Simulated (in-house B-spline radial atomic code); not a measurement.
# Rn⁷³⁺: parity violation, electron EDM and field shifts

How strongly does Rn⁷³⁺ (core [Ne] 3s2) respond to a weak charge, an electron EDM and a larger nucleus? Each constant is a sum over states, at Dirac-Hartree-Fock, with RPA, and on Brueckner orbitals.

Method: Dirac-Hartree-Fock, RPA and Brueckner orbitals, sums over states, B-spline basis. Code: an in-house B-spline radial atomic code, version 1.

### Step 1. The system

- element: radon (Z = 86)
- charge: +73
- closed core: [Ne] 3s2
- nucleus: mass number 222, rms radius 5.691 fm

### Step 2. The run and its levels

Settings:

```ini
basis_form = 2
Z = 86
core_configuration = [Ne] 3s2
rms_radius = 5.6915
mass_number = 222
speed_of_light = 137.035999084
box_radius = 0.946
lmax = 6
intervals = 52
virtual_cutoff = 14792.0
```

Started as:

```console
python run_mb.py task.json out
```

Main fields of the result record, rounded:

```text
{
  "status": "converged",
  "levels_used [hartree]": {
    "4s1/2": [-197.6144, -197.6506],
    "5s1/2": [-122.9166, -122.9287],
    "6s1/2": [-79.59532, -79.60321],
    "3p1/2": [-360.1102, -360.1634],
    "4p1/2": [-194.0686, -194.1014],
    "5p1/2": [-121.1806, -121.1943],
    "3p3/2": [-332.0512, -332.1143],
    "4p3/2": [-182.7604, -182.7871],
    "5p3/2": [-115.4725, -115.4842],
    "3d3/2": [-322.0344, -322.276],
    "4d3/2": [-179.0279, -179.0577],
    "5d3/2": [-113.6804, -113.6941],
    "3d5/2": [-315.8416, -315.9407],
    "4d5/2": [-176.4049, -176.4307],
    "5d5/2": [-112.3219, -112.3329]
  },
  "lowest_core_excitation [hartree]": 7.18601
}
```

It took 5.8 s on 1 thread of Arm Neoverse V1, shared host; peak memory 0.18 GiB.

States that the finite box pushes up (6s1/2) are left out of the tables; the next lower states can be squeezed a little too.

Valence levels (eV):

| state | DHF | Brueckner | shift |
| --- | --- | --- | --- |
| 4s1/2 | -5377.36 | -5378.35 | -0.984 |
| 5s1/2 | -3344.73 | -3345.06 | -0.331 |
| 3p1/2 | -9799.10 | -9800.55 | -1.45 |
| 4p1/2 | -5280.87 | -5281.77 | -0.893 |
| 5p1/2 | -3297.49 | -3297.87 | -0.372 |
| 3p3/2 | -9035.57 | -9037.29 | -1.72 |
| 4p3/2 | -4973.16 | -4973.89 | -0.726 |
| 5p3/2 | -3142.17 | -3142.49 | -0.319 |
| 3d3/2 | -8763.00 | -8769.58 | -6.57 |

### Step 3. Parity-violating amplitudes

The record's fields for this part:

```text
{
  "pnc": [
    ["5s1/2", "4s1/2", 0.030868, 0.030568, 0.030665],
    ["3d3/2", "4s1/2", 0.033022, 0.036827, 0.036717],
    ["4p1/2", "3p1/2", 0.011002, 0.024085, 0.023148],
    ["3p3/2", "3p1/2", 0.088638, 0.13741, 0.13337],
    ["6s1/2", "4s1/2", 0.032958, 0.033053, 0.033171]
  ]
}
```

Size of E1 per unit weak charge (10⁻¹¹ e bohr):

| pair of states | DHF | RPA | Brueckner + RPA |
| --- | --- | --- | --- |
| 5s1/2 – 4s1/2 | 0.03087 | 0.03057 | 0.03067 |
| 3d3/2 – 4s1/2 | 0.03302 | 0.03683 | 0.03672 |
| 4p1/2 – 3p1/2 | 0.01100 | 0.02408 | 0.02315 |
| 3p3/2 – 3p1/2 | 0.08864 | 0.1374 | 0.1334 |

### Step 4. T-violating constants

From the result record:

```text
{
  "edm": [
    ["4s1/2", 501.82, 596.54, 595.91, -3.065, -3.6399, -3.6361],
    ["5s1/2", 838.7, 974.36, 975.18, -5.1332, -5.9571, -5.9621],
    ["3p1/2", -185.56, -644.41, -626.64, 1.1283, 3.9169, 3.8089],
    ["4p1/2", -511.77, -609.48, -608.85, 3.126, 3.7191, 3.7152]
  ]
}
```

Enhancement factor of the electron EDM:

| state | DHF | RPA | Brueckner + RPA |
| --- | --- | --- | --- |
| 4s1/2 | 501.8 | 596.5 | 595.9 |
| 5s1/2 | 838.7 | 974.4 | 975.2 |
| 3p1/2 | -185.6 | -644.4 | -626.6 |
| 4p1/2 | -511.8 | -609.5 | -608.9 |

### Step 5. Response to the nuclear radius

From the result record:

```text
{
  "field_shift [state, GHz/fm^2 (three levels)]": [
    ["4s1/2", 10407.0, 10268.0, 10264.0],
    ["5s1/2", 5201.5, 5121.5, 5120.8],
    ["3p1/2", 2748.8, 1601.4, 1603.6],
    ["4p1/2", 1152.8, 715.65, 716.23],
    ["3p3/2", 0.069402, -890.49, -890.92],
    ["4p3/2", 0.030403, -314.31, -314.47],
    ["3d3/2", 0.00059048, -826.5, -826.42],
    ["4d3/2", 0.00034868, -288.56, -288.7],
    ["3d5/2", 1.6698e-06, -750.11, -750.2],
    ["4d5/2", 9.2916e-07, -261.98, -262.07]
  ]
}
```

Field-shift constants (GHz/fm²):

| state | DHF | RPA | Brueckner + RPA |
| --- | --- | --- | --- |
| 4s1/2 | 10407 | 10268 | 10264 |
| 5s1/2 | 5202 | 5122 | 5121 |
| 3p1/2 | 2749 | 1601 | 1604 |
| 4p1/2 | 1153 | 715.6 | 716.2 |
| 3p3/2 | 0.06940 | -890.5 | -890.9 |
| 4p3/2 | 0.03040 | -314.3 | -314.5 |
| 3d3/2 | 0.0005905 | -826.5 | -826.4 |
| 4d3/2 | 0.0003487 | -288.6 | -288.7 |

### Step 6. Summary of results

```
                               quantity                   value
E1 (5s1/2 – 4s1/2) per unit weak charge  0.03067 × 10⁻¹¹ e bohr
                 EDM enhancement, 4s1/2                   595.9
 atomic EDM per C_SP and nucleon, 4s1/2     -3.636 × 10⁻²⁰ e cm
                     field shift, 4s1/2           10264 GHz/fm²
```

What this shows: The 5s1/2 – 4s1/2 amplitude changes by -0.97 % from DHF to RPA and by +0.32 % more on Brueckner orbitals. The EDM enhancement of 4s1/2 is 596, so in that state the EDM exceeds the electron's own. It is not the lowest valence state computed (3p1/2). These effects come from s and p1/2 electrons at the nucleus and grow steeply with Z. 3p3/2 has no density at the nucleus, so its DHF field shift is near zero; the RPA value, -890 GHz/fm², comes from the core's response and has the opposite sign to that of the s states. Breit, QED, the neutron skin and higher orders are left out.
